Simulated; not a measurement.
# WC3: which structure is lowest

Which of 2 starting structures gives the lowest energy for WC3? Each is relaxed alike.

Computed with an electronic-structure code (DFT PBE, scalar-relativistic, plane waves, PAW, unless a step's input says otherwise).

## Step 1: The starting structure

The structure is hexagonal, space group P6_3/mmc (No. 194). The conventional cell has a = 4.835 Å, b = 4.835 Å, c = 3.881 Å, α = 90.00°, β = 90.00°, γ = 120.00°. W (site symmetry -6m2) is surrounded by 12 C at 2.39 to 2.42 Å. C (site symmetry mm2) has 4 W at 2.39 to 2.42 Å and 8 C at 2.39 to 2.42 Å as nearest neighbours.

Structure file:

```cif
data_structure
_symmetry_space_group_name_H-M 'P 1'
_symmetry_Int_Tables_number 1
_cell_length_a 4.8348
_cell_length_b 4.8348
_cell_length_c 3.8806
_cell_angle_alpha 90.000
_cell_angle_beta 90.000
_cell_angle_gamma 120.000
_cell_volume 78.56
loop_
_atom_site_label
_atom_site_type_symbol
_atom_site_fract_x
_atom_site_fract_y
_atom_site_fract_z
_atom_site_occupancy
W1 W 0.33333 0.66667 0.25000 1
W2 W 0.66667 0.33333 0.75000 1
C1 C 0.83300 0.66600 0.25000 1
C2 C 0.16700 0.83300 0.75000 1
C3 C 0.33400 0.16700 0.25000 1
C4 C 0.16700 0.33400 0.75000 1
C5 C 0.83300 0.16700 0.25000 1
C6 C 0.66600 0.83300 0.75000 1
```

This is candidate A: Ni3Sn (D0_19) type (P6_3/mmc, No. 194).

## Step 2: Quick check of gap, pressure and forces (candidate A)

Input file input.yaml:

```yaml
crystal:
  lattice:
    - [4.8347672515, 0.0, 0.0]
    - [-2.4173836257, 4.1870312612, 0.0]
    - [0.0, 0.0, 3.8806466868]
  atoms:
    - { symbol: W, position: [0.3333333333, 0.6666666667, 0.25] }
    - { symbol: W, position: [0.6666666667, 0.3333333333, 0.75] }
    - { symbol: C, position: [0.833, 0.666, 0.25] }
    - { symbol: C, position: [0.167, 0.833, 0.75] }
    - { symbol: C, position: [0.334, 0.167, 0.25] }
    - { symbol: C, position: [0.167, 0.334, 0.75] }
    - { symbol: C, position: [0.833, 0.167, 0.25] }
    - { symbol: C, position: [0.666, 0.833, 0.75] }
basis:
  ecutwfc: 420
kpoints:
  mp_grid: { grid: [6, 6, 6] }
hamiltonian:
  xc: pbe
scf:
  occupations: { method: gaussian, width: 0.1 }
  lower_state_search: "off"
output:
  forces: true
  stress: true
  eigenvalues: true
```

Run with:

```sh
dft run input.yaml --threads 1 --pin off --max-ram 2560MiB --backend cpu --events-out ev --progress --plain --runs-dir out
```

Output, shortened:

```text
[...]
SCF converged after 8 iterations
Free energy (F): -22254.312933 eV
[...]
E sigma→0 (E₀):  -22254.298865 eV
Entropy (-TS):   -0.028136 eV (-3.517 meV/atom)
Fermi energy:    14.766531 eV
[...]
--- Forces (eV/Å), atoms counted from 1 ---
  atom   1  W     -0.00000000    -0.00000000     0.00000000
  atom   2  W      0.00000000     0.00000000     0.00000000
  atom   3  C     -0.00000000    -1.20149386     0.00000000
  atom   4  C      1.04052420    -0.60074693     0.00000000
  atom   5  C      1.04052420     0.60074693     0.00000000
  atom   6  C      0.00000000     1.20149386     0.00000000
  atom   7  C     -1.04052420     0.60074693     0.00000000
  atom   8  C     -1.04052420    -0.60074693     0.00000000
[...]
--- Stress (GPa, compression-positive) ---
      -39.441698       0.000000       0.000000
        0.000000     -39.441698       0.000000
        0.000000       0.000000      -2.927154
  P = ⅓ Tr σ = -27.2702 GPa (-272.702 kbar)
--- Band table (eV; the first three rows and the last of 28) ---
[...]
```

Run time: 8.2 s. Hardware: 1 thread of an x86-64 CPU, shared host; peak memory 0.38 GiB.

The probe gives pressure -27.3 GPa, largest force 1.20 eV/Å, gap on this mesh none (metal). With stress or forces this large, a rough relaxation on a coarse mesh goes ahead of the careful one.

## Step 3: Rough relaxation on the coarse mesh (candidate A)

input.yaml, as its differences from that of step 2:

```diff
@@ -17,3 +17,3 @@
 kpoints:
-  mp_grid: { grid: [6, 6, 6] }
+  mp_grid: { grid: [6, 6, 4] }
 hamiltonian:
@@ -27 +27,6 @@
   eigenvalues: true
+relax:
+  adjacent_minimum: "off"
+  f_tol: 0.04
+  max_steps: 70
+  cell: { stress_tol: 0.4 }
```

Run with:

```sh
dft run input.yaml --threads 1 --pin off --max-ram 2560MiB --backend cpu --events-out ev --progress --plain --runs-dir out
```

Output:

```text
Warning: RAYON_NUM_THREADS=1 ignored (pool sized by the plan → 1); use --threads N
Engine: dft, x86_64-unknown-linux-gnu
Pseudopotentials: kind: paw
Pseudopotential: W, paw, valence charge 14, recommended cutoff 420 eV (normal), W.paw
Pseudopotential: C, paw, valence charge 4, recommended cutoff 420 eV (normal), C.paw
Functional definition: PBE
  parameter kappa = 0.804
  parameter beta = 0.06672455060314922
  exchange = pbe_x(kappa = kappa, mu = beta*pi^2/3)
  correlation = pbe_c(beta = beta)
Crystal: 8 atoms, lattice volume = 78.557 Å³
Basis set: ecut = 420 eV, 1525 PW (Γ), exchange–correlation on 72×72×54 points (8 copies of the dense FFT grid, shifted against one another)
Bands: 34, of which v1, the nominal top of the filled ones, is band 26 counted from 1 (25 counted from 0)
Symmetry: 24 space group operations
Space group: P63/mmc (ITA 194), of the structure as read, at distance tolerance 4.3e-5 Å
k-points: 21 of 144
Non-local potential: W, projectors of the file, l = 0: 3, l = 1: 2, l = 2: 2, l = 3: 1
Non-local potential: C, projectors of the file, l = 0: 2, l = 1: 2, l = 2: 1
PAW form: soft (Blöchl's): semilocal exchange-correlation on the pseudo side does not see the compensation charge
PAW one-centre angular grid: W, 590 points (default); XC on 64 Gauss nodes
PAW one-centre angular grid: C, 110 points (default); XC on 64 Gauss nodes
Initial density: superposition of atomic densities (neutral atoms: chi_scale 0, normalization atom), corrected by the library's trained network
Initial wavefunctions: pseudopotential atomic-orbital guess
Functional: x = pbe(κ = 0.804, μ = 0.2195149727645171), c = pbe(β = 0.06672455060314922)
SCF iter   1: F=—  HF=-22254.328642 eV  |F-HF|=—  |Δ(HF+E_count)|=         —  Δρ=9.43e-3  dr2=5.14e-2  ethr=1.77e-3  ⟨swp⟩=4.0  Hψ=2910  notcnv=0
preconditioner: auto → Kerker (q_TF=auto, 2.547 Å⁻¹)  [metal: Δε(μ)=0.029 eV  Ē_g=7.616 eV  σ=0.100 eV  W_gap=0.16  n_scr=20 (ndim 8)  ℏωp=25.1 eV  f_vac=0.000  D(μ)=6.21/eV (n_scr^D=70)]
SCF iter   2: F=—  HF=-22254.322933 eV  |F-HF|=—  |Δ(HF+E_count)|=   5.71e-3  Δρ=4.81e-3  dr2=1.50e-2  ethr=9.89e-5  ⟨swp⟩=1.0  Hψ=882  notcnv=0  defer=1
SCF iter   3: F=—  HF=-22254.321365 eV  |F-HF|=—  |Δ(HF+E_count)|=   1.57e-3  Δρ=1.33e-3  dr2=1.68e-3  ethr=2.89e-5  ⟨swp⟩=2.0  Hψ=963  notcnv=0  defer=1
SCF iter   4: F=—  HF=-22254.321153 eV  |F-HF|=—  |Δ(HF+E_count)|=   2.12e-4  Δρ=5.18e-4  dr2=2.10e-4  ethr=3.23e-6  ⟨swp⟩=2.0  Hψ=876  notcnv=0  defer=1
SCF iter   5: F=—  HF=-22254.321134 eV  |F-HF|=—  |Δ(HF+E_count)|=   1.91e-5  Δρ=1.08e-4  dr2=1.42e-5  ethr=4.03e-7  ⟨swp⟩=2.0  Hψ=965  notcnv=0  defer=1
SCF iter   6: F=—  HF=-22254.321135 eV  |F-HF|=—  |Δ(HF+E_count)|=   1.05e-6  Δρ=1.63e-5  dr2=3.05e-7  ethr=2.72e-8  ⟨swp⟩=2.2  Hψ=854  notcnv=0  defer=1
SCF iter   7: F=-22254.321135 eV  HF=-22254.321135 eV  |F-HF|=1.27e-10  |Δ(HF+E_count)|=   6.42e-8  Δρ=2.87e-6  dr2=7.36e-9  ethr=1.92e-10  ⟨swp⟩=8.7  Hψ=2765  notcnv=0
SCF 1 converged in 7 iterations: F = -22254.321135 eV  dr2 = 7.36e-9
relax step   1: F+E_penalty+E_count = -22254.32113475 eV  Δ(F+E_penalty+E_count) = +0.000e0 eV  max|allowed force component| = 1.323e0 eV/Å  Δτ_max = 0.0000 Å  P = -27.866 GPa  Ω = 78.557 Å³  (7 SCF iters, dr2 threshold 1.00e-7 eV, accepted)
Crystal: 8 atoms, lattice volume = 71.622 Å³
Basis set: ecut = 420 eV, 1411 PW (Γ), exchange–correlation on 72×72×54 points (8 copies of the dense FFT grid, shifted against one another)
Initial density: handed on by an earlier stage of this run
Initial wavefunctions: those handed on with the density
iter 1 solved again at ethr=3.82e-4 eV; its pass at ethr=3.10e-3 eV (dr2=1.99e-1 eV) is discarded
SCF iter   1: F=—  HF=-22256.365823 eV  |F-HF|=—  |Δ(HF+E_count)|=         —  Δρ=1.81e-2  dr2=1.98e-1  ethr=3.82e-4  ⟨swp⟩=1.0  Hψ=4261  notcnv=0
preconditioner: auto → Kerker (q_TF=auto, 2.587 Å⁻¹)  [metal: Δε(μ)=0.111 eV  Ē_g=8.426 eV  σ=0.100 eV  W_gap=0.49  n_scr=20 (ndim 8)  ℏωp=26.3 eV  f_vac=0.000  D(μ)=3.01/eV (n_scr^D=26)]
SCF iter   2: F=—  HF=-22256.330691 eV  |F-HF|=—  |Δ(HF+E_count)|=   3.51e-2  Δρ=7.91e-3  dr2=2.91e-2  ethr=3.82e-4  ⟨swp⟩=2.1  Hψ=1047  notcnv=0
SCF iter   3: F=—  HF=-22256.324534 eV  |F-HF|=—  |Δ(HF+E_count)|=   6.16e-3  Δρ=3.50e-3  dr2=6.91e-3  ethr=5.60e-5  ⟨swp⟩=1.1  Hψ=716  notcnv=0
SCF iter   4: F=—  HF=-22256.322868 eV  |F-HF|=—  |Δ(HF+E_count)|=   1.67e-3  Δρ=6.41e-4  dr2=4.49e-4  ethr=1.33e-5  ⟨swp⟩=2.5  Hψ=1097  notcnv=0
SCF iter   5: F=—  HF=-22256.322872 eV  |F-HF|=—  |Δ(HF+E_count)|=   3.35e-6  Δρ=1.20e-4  dr2=7.53e-6  ethr=8.63e-7  ⟨swp⟩=2.0  Hψ=977  notcnv=0
SCF iter   6: F=—  HF=-22256.322874 eV  |F-HF|=—  |Δ(HF+E_count)|=   2.53e-6  Δρ=2.66e-5  dr2=8.52e-7  ethr=1.54e-9  ⟨swp⟩=7.2  Hψ=3378  notcnv=0
SCF iter   7: F=-22256.322874 eV  HF=-22256.322874 eV  |F-HF|=1.05e-9  |Δ(HF+E_count)|=   2.82e-8  Δρ=3.01e-6  dr2=5.09e-9  ethr=1.54e-9  ⟨swp⟩=4.2  Hψ=2255  notcnv=0
SCF 2 converged in 7 iterations: F = -22256.322874 eV  dr2 = 5.09e-9
relax step   2: F+E_penalty+E_count = -22256.32287414 eV  Δ(F+E_penalty+E_count) = -2.002e0 eV  max|allowed force component| = 1.654e0 eV/Å  Δτ_max = 0.0520 Å  P = -9.510 GPa  Ω = 71.622 Å³  energy of the carried Pulay correction = +1.560e-2 eV  (7 SCF iters, dr2 threshold 8.00e-7 eV, accepted)
Crystal: 8 atoms, lattice volume = 67.981 Å³
Basis set: ecut = 420 eV, 1327 PW (Γ), exchange–correlation on 72×72×54 points (8 copies of the dense FFT grid, shifted against one another)
iter 1 solved again at ethr=1.03e-3 eV; its pass at ethr=3.10e-3 eV (dr2=5.36e-1 eV) is discarded
SCF iter   1: F=—  HF=-22259.610097 eV  |F-HF|=—  |Δ(HF+E_count)|=         —  Δρ=3.15e-2  dr2=5.28e-1  ethr=1.03e-3  ⟨swp⟩=1.1  Hψ=4682  notcnv=0
preconditioner: auto → Resta (q_TF=auto, 2.609 Å⁻¹)  ε∞=8.9  [insulator: Δε(μ)=0.176 eV  Ē_g=9.614 eV  σ=0.100 eV  W_gap=0.78  n_scr=20 (ndim 8)  ℏωp=27.0 eV  f_vac=0.000  D(μ)=2.19/eV (n_scr^D=20)  ε∞_Penn≈8.9]
SCF iter   2: F=—  HF=-22259.523453 eV  |F-HF|=—  |Δ(HF+E_count)|=   8.66e-2  Δρ=1.51e-2  dr2=1.03e-1  ethr=1.01e-3  ⟨swp⟩=2.1  Hψ=923  notcnv=0
SCF iter   3: F=—  HF=-22259.503891 eV  |F-HF|=—  |Δ(HF+E_count)|=   1.96e-2  Δρ=2.27e-3  dr2=2.51e-3  ethr=1.99e-4  ⟨swp⟩=2.0  Hψ=1090  notcnv=0
SCF iter   4: F=—  HF=-22259.504193 eV  |F-HF|=—  |Δ(HF+E_count)|=   3.02e-4  Δρ=3.32e-4  dr2=6.82e-5  ethr=4.83e-6  ⟨swp⟩=2.0  Hψ=1064  notcnv=0
SCF iter   5: F=—  HF=-22259.504226 eV  |F-HF|=—  |Δ(HF+E_count)|=   3.36e-5  Δρ=6.85e-5  dr2=5.12e-6  ethr=1.31e-7  ⟨swp⟩=2.0  Hψ=1025  notcnv=0
SCF iter   6: F=-22259.504229 eV  HF=-22259.504229 eV  |F-HF|=7.21e-8  |Δ(HF+E_count)|=   2.86e-6  Δρ=1.51e-5  dr2=1.14e-7  ethr=1.54e-9  ⟨swp⟩=8.7  Hψ=3504  notcnv=0
SCF 3 converged in 6 iterations: F = -22259.504229 eV  dr2 = 1.14e-7
relax step   3: F+E_penalty+E_count = -22259.50422938 eV  Δ(F+E_penalty+E_count) = -3.181e0 eV  max|allowed force component| = 3.466e0 eV/Å  Δτ_max = 0.1717 Å  P = +10.876 GPa  Ω = 67.981 Å³  energy of the carried Pulay correction = +2.438e-2 eV  (6 SCF iters, dr2 threshold 8.00e-7 eV, accepted)
[... from here on, the SCF cycles and remarks between the steps are left out ...]
relax step   4: F+E_penalty+E_count = -22261.77227267 eV  Δ(F+E_penalty+E_count) = -2.268e0 eV  max|allowed force component| = 1.215e0 eV/Å  Δτ_max = 0.2000 Å  P = +29.157 GPa  Ω = 68.122 Å³  energy of the carried Pulay correction = +2.403e-2 eV  (7 SCF iters, dr2 threshold 8.00e-7 eV, accepted)
relax step   5: F+E_penalty+E_count = -22262.16184630 eV  Δ(F+E_penalty+E_count) = -3.896e-1 eV  max|allowed force component| = 7.622e-1 eV/Å  Δτ_max = 0.0054 Å  P = -9.823 GPa  Ω = 76.415 Å³  energy of the carried Pulay correction = +4.667e-3 eV  (7 SCF iters, dr2 threshold 8.00e-7 eV, accepted)
relax step   6: F+E_penalty+E_count = -22262.28631464 eV  Δ(F+E_penalty+E_count) = -1.245e-1 eV  max|allowed force component| = 6.174e-2 eV/Å  Δτ_max = 0.0071 Å  P = -0.286 GPa  Ω = 74.053 Å³  energy of the carried Pulay correction = +9.967e-3 eV  (6 SCF iters, dr2 threshold 8.00e-7 eV, accepted)
relax step   7: F+E_penalty+E_count = -22262.28822494 eV  Δ(F+E_penalty+E_count) = -1.910e-3 eV  max|allowed force component| = 2.782e-2 eV/Å  Δτ_max = 0.0015 Å  P = +0.297 GPa  Ω = 73.980 Å³  energy of the carried Pulay correction = +1.013e-2 eV  (6 SCF iters, dr2 threshold 8.00e-7 eV, accepted)
relax step   8: F+E_penalty+E_count = -22262.28867257 eV  Δ(F+E_penalty+E_count) = -4.476e-4 eV  max|allowed force component| = 2.715e-2 eV/Å  Δτ_max = 0.0013 Å  P = -0.032 GPa  Ω = 74.039 Å³  energy of the carried Pulay correction = +9.998e-3 eV  (6 SCF iters, dr2 threshold 8.00e-7 eV, accepted)
relax step   9: F+E_penalty+E_count = -22262.31008244 eV  Δ(F+E_penalty+E_count) = -2.141e-2 eV  max|allowed force component| = 3.661e-2 eV/Å  Δτ_max = 0.0000 Å  P = +0.218 GPa  Ω = 74.039 Å³  stress off target by 1.05e0 GPa  SCF on the basis re-selected at this cell (its energy is not comparable with the rows above)  (6 SCF iters)
relax step  10: F+E_penalty+E_count = -22262.31100445 eV  Δ(F+E_penalty+E_count) = -9.220e-4 eV  max|allowed force component| = 4.799e-3 eV/Å  Δτ_max = 0.0009 Å  P = +0.044 GPa  Ω = 74.167 Å³  energy of the carried Pulay correction = -3.081e-4 eV  (6 SCF iters, dr2 threshold 8.00e-7 eV, accepted)
iter 1 solved again at ethr=2.22e-7 eV; its pass at ethr=3.10e-3 eV (dr2=1.16e-4 eV) is discarded
SCF iter   1: F=—  HF=-22262.311332 eV  |F-HF|=—  |Δ(HF+E_count)|=         —  Δρ=4.16e-5  dr2=7.32e-8  ethr=2.22e-7  ⟨swp⟩=4.1  Hψ=5082  notcnv=0
eigensolver tolerance schedule: the retry pair's looser diagonalisation over-reported the residual by 1578.00 of it (diagonalisation noise at 0.13 of the residual, at the tolerance the schedule requests for it); recorded, not acted on — ethr = c·dr2/N_el stays at c = 1.0e-1
preconditioner: auto → Kerker (q_TF=auto, 2.572 Å⁻¹)  [metal: Δε(μ)=0.048 eV  Ē_g=9.919 eV  σ=0.100 eV  W_gap=0.26  n_scr=20 (ndim 8)  ℏωp=25.9 eV  f_vac=0.005  D(μ)=2.92/eV (n_scr^D=20)]
SCF iter   2: F=—  HF=-22262.311300 eV  |F-HF|=—  |Δ(HF+E_count)|=   3.20e-5  Δρ=2.15e-5  dr2=1.84e-8  ethr=1.41e-10  ⟨swp⟩=3.1  Hψ=1569  notcnv=0
iter 3 did not close the SCF: its close was put off for the readings that it lacked (scf_convergence_deferred on its scf_iter line)
SCF iter   3: F=-22262.311302 eV  HF=-22262.311302 eV  |F-HF|=1.16e-9  |Δ(HF+E_count)|=   1.56e-6  Δρ=1.33e-6  dr2=4.54e-10  ethr=3.53e-11  ⟨swp⟩=2.0  Hψ=1069  notcnv=0
iter 4 did not close the SCF: its close was put off for the readings that it lacked (scf_convergence_deferred on its scf_iter line)
SCF iter   4: F=-22262.311302 eV  HF=-22262.311302 eV  |F-HF|=3.31e-10  |Δ(HF+E_count)|=  8.95e-10  Δρ=6.10e-7  dr2=1.70e-10  ethr=1.00e-12  ⟨swp⟩=2.0  Hψ=976  notcnv=0
iter 5 did not close the SCF: its close was put off for the readings that it lacked (scf_convergence_deferred on its scf_iter line)
SCF iter   5: F=-22262.311302 eV  HF=-22262.311302 eV  |F-HF|=1.09e-11  |Δ(HF+E_count)|=  3.60e-10  Δρ=9.66e-8  dr2=1.46e-11  ethr=1.00e-12  ⟨swp⟩=1.1  Hψ=735  notcnv=0
SCF iter   6: F=-22262.311302 eV  HF=-22262.311302 eV  |F-HF|=0.00e0  |Δ(HF+E_count)|=  3.64e-12  Δρ=3.49e-8  dr2=1.90e-12  ethr=1.00e-12  ⟨swp⟩=2.8  Hψ=2022  notcnv=0
SCF 11 converged in 6 iterations: F = -22262.311302 eV  dr2 = 1.90e-12
relax step  11: F+E_penalty+E_count = -22262.31130189 eV  Δ(F+E_penalty+E_count) = -2.974e-4 eV  max|allowed force component| = 4.527e-3 eV/Å  Δτ_max = 0.0000 Å  P = +0.048 GPa  Ω = 74.167 Å³  stress off target by 5.17e-2 GPa  SCF on the basis re-selected at this cell (its energy is not comparable with the rows above)  (6 SCF iters)
basis re-selected at this cell: Δ(F+E_penalty+E_count) = -2.974e-4 eV, ΔP = +0.004 GPa vs the last step (what re-selecting the basis moved, of the pressure what is left beyond the Pulay correction that the steps carried, after the strain that the cell walked since its last selection, with what the two solves' SCF thresholds leave and, on support functions, any second-order correction that the steps lacked; it is no measure of the basis error at this ecutwfc). This SCF's stress stands 5.17e-2 GPa from its target on what of the cell is left free (relax.cell.stress_tol is 4.00e-1 GPa) and its largest allowed force component is 4.53e-3 eV/Å (relax.f_tol is 4.00e-2 eV/Å): within both
SCF converged after 6 iterations
Free energy (F): -22262.311302 eV
Harris-Foulkes:  -22262.311302 eV  (|F-HF|=0.00e0)
Internal energy: -22262.296703 eV  (E = F + TS)
E sigma→0 (E₀):  -22262.304002 eV
Entropy (-TS):   -0.014599 eV (-1.825 meV/atom)
Fermi energy:    15.547628 eV
--- Per-component energies (eV) ---
  E_band       = -221.796117
  E_kinetic    = 1431.637394
  E_local      = -2265.390163  (includes V_loc(G=0)·N_el)
  E_nonlocal   = 163.691262
  E_hartree    = 784.018717
  E_xc         = -821.494981
  E_vxc        = -834.105191  (∫ρ·V_xc dr)
  E_paw        = -17716.681817  (= ΣΔE_a)
  E_vpaw       = -285.666825  (= ΣTr[D̂ρ^β])
  E_aug_tail   = -0.000066  (compensation charges beyond the density's cutoff)
  E_ewald      = -3838.077049
  E_smearing   = -0.014599  (= −TS)
  E_closure    = 0.000000  (closes the sum)
  Σ components = -22262.311302   (vs F -22262.311302, Δ=0.00e0)
--- Forces (eV/Å), atoms counted from 1 ---
  atom   1  W      0.00000000    -0.00000000     0.00000000
  atom   2  W     -0.00000000     0.00000000     0.00000000
  atom   3  C      0.00000000     0.00452730     0.00000000
  atom   4  C     -0.00392075     0.00226365     0.00000000
  atom   5  C     -0.00392075    -0.00226365     0.00000000
  atom   6  C     -0.00000000    -0.00452730     0.00000000
  atom   7  C      0.00392075    -0.00226365     0.00000000
  atom   8  C      0.00392075     0.00226365     0.00000000
  max |Σ_I F_I| component: 1.11e-16 eV/Å
--- Stress (GPa, compression-positive) ---
        0.046292      -0.000000       0.000000
       -0.000000       0.046292       0.000000
        0.000000       0.000000       0.051707
  P = ⅓ Tr σ = 0.0481 GPa (0.481 kbar)
--- Band table (eV; the first three rows and the last of 21) ---
  k-point 0: bands = ["-59.4426", "-59.4301", "-23.9121", "-23.7590", "-23.7182", "-23.7182", "-23.6166", "-23.6166", "-4.4293", "-3.3745", "5.2506", "5.2506", "5.9736", "5.9736", "7.1911", "7.6328", "10.5654", "11.0091", "11.0091", "11.2743", "11.2743", "11.3910", "12.9434", "12.9434", "13.5071", "13.5071", "16.1111", "17.8405", "17.8405", "18.3270", "19.3892", "19.3892", "20.3245", "20.3245"]
  k-point 1: bands = ["-59.4407", "-59.4319", "-23.9002", "-23.7922", "-23.7031", "-23.7031", "-23.6313", "-23.6313", "-4.0508", "-3.2431", "5.2019", "5.2019", "5.6655", "5.6655", "6.7033", "7.2354", "9.4915", "10.3149", "10.8330", "10.8330", "12.2205", "12.2205", "12.7987", "12.7987", "14.7628", "14.7628", "17.5613", "17.5613", "18.4829", "19.1320", "19.1320", "19.4404", "19.4404", "19.5038"]
  k-point 2: bands = ["-59.4363", "-59.4363", "-23.8568", "-23.8568", "-23.6670", "-23.6670", "-23.6670", "-23.6670", "-3.3731", "-3.3731", "5.2753", "5.2753", "5.2753", "5.2753", "6.3797", "6.3797", "9.3154", "9.3154", "11.3759", "11.3759", "11.3759", "11.3759", "15.3208", "15.3208", "15.3208", "15.3208", "17.3950", "17.3950", "17.3950", "17.3950", "19.0017", "19.0017", "19.0017", "19.0017"]
  k-point 20: bands = ["-59.4363", "-59.4363", "-23.8965", "-23.8965", "-23.6718", "-23.6718", "-23.6308", "-23.6308", "-3.0637", "-3.0637", "3.9986", "3.9986", "5.1984", "5.1984", "7.6758", "7.6758", "9.1102", "9.1102", "11.4528", "11.4528", "12.9493", "12.9493", "13.2908", "13.2908", "14.7958", "14.7958", "16.4158", "16.4158", "17.3640", "17.3640", "18.1617", "18.1617", "19.2536", "19.2536"]
--- Relaxed structure (9 steps of the walk, 9 accepted, 2 SCFs on fresh bases) ---
  F+E_penalty+E_count = -22262.31130189 eV   max|allowed force component| = 4.527e-3 eV/Å   (the final SCF, on the basis selected at the relaxed cell)
  cell:  # Å, volume = 74.1665 Å³
    - [4.435898240766824, -2.6486021365919136e-11, 0.0]
    - [-2.2179491203604744, 3.8416005651200127, 0.0]
    - [0.0, 0.0, 4.352253140522312]
  atoms:
    - { symbol: W, position: [0.3333333333333333, 0.6666666666666666, 0.25] }
    - { symbol: W, position: [0.6666666666666665, 0.33333333333333326, 0.7500000000000001] }
    - { symbol: C, position: [0.7820734080254211, 0.5641468160508423, 0.25] }
    - { symbol: C, position: [0.21792659197457892, 0.782073408025421, 0.7500000000000001] }
    - { symbol: C, position: [0.43585318394915784, 0.2179265919745789, 0.25] }
    - { symbol: C, position: [0.21792659197457895, 0.4358531839491578, 0.7500000000000001] }
    - { symbol: C, position: [0.782073408025421, 0.2179265919745789, 0.25] }
    - { symbol: C, position: [0.5641468160508422, 0.7820734080254208, 0.7500000000000001] }
```

Wall time 77 s (1 thread of an x86-64 CPU, shared host); peak memory 0.4 GiB.

Step by step:

| step | E - E(step 1) (eV/cell) | largest force component (eV/Å) | pressure (GPa) | volume (Å³) |
| --- | --- | --- | --- | --- |
| 1 | 0.0000 | 1.3233 | -27.87 | 78.56 |
| 2 | -2.0017 | 1.6544 | -9.51 | 71.62 |
| 3 | -5.1831 | 3.4664 | 10.88 | 67.98 |
| 4 | -7.4511 | 1.2153 | 29.16 | 68.12 |
| 5 | -7.8407 | 0.7622 | -9.82 | 76.42 |
| 6 | -7.9652 | 0.0617 | -0.29 | 74.05 |
| 7 | -7.9671 | 0.0278 | 0.30 | 73.98 |
| 8 | -7.9675 | 0.0272 | -0.03 | 74.04 |
| 9 | -7.9889 | 0.0366 | 0.22 | 74.04 |
| 10 | -7.9899 | 0.0048 | 0.04 | 74.17 |
| 11 | -7.9902 | 0.0045 | 0.05 | 74.17 |

Step 1 is the start. Steps 9, 11 each repeat the geometry before them on a plane-wave basis chosen anew, so the energy can jump there without any move.

|  | before | after | change |
| --- | --- | --- | --- |
| a (Å) | 4.835 | 4.436 | -8.3 % |
| b (Å) | 4.835 | 4.436 | -8.3 % |
| c (Å) | 3.881 | 4.352 | +12.2 % |
| volume (Å³/atom) | 9.82 | 9.27 | -5.6 % |
| shortest distance (Å) | 2.389 | 1.536 | -35.7 % |
| space group (0.01 Å) | P6_3/mmc | P6_3/mmc | same |

Forces and stress were held to the start's 24 operations: a distortion of lower symmetry was not tested.

(Continued in part 2 of 3.)
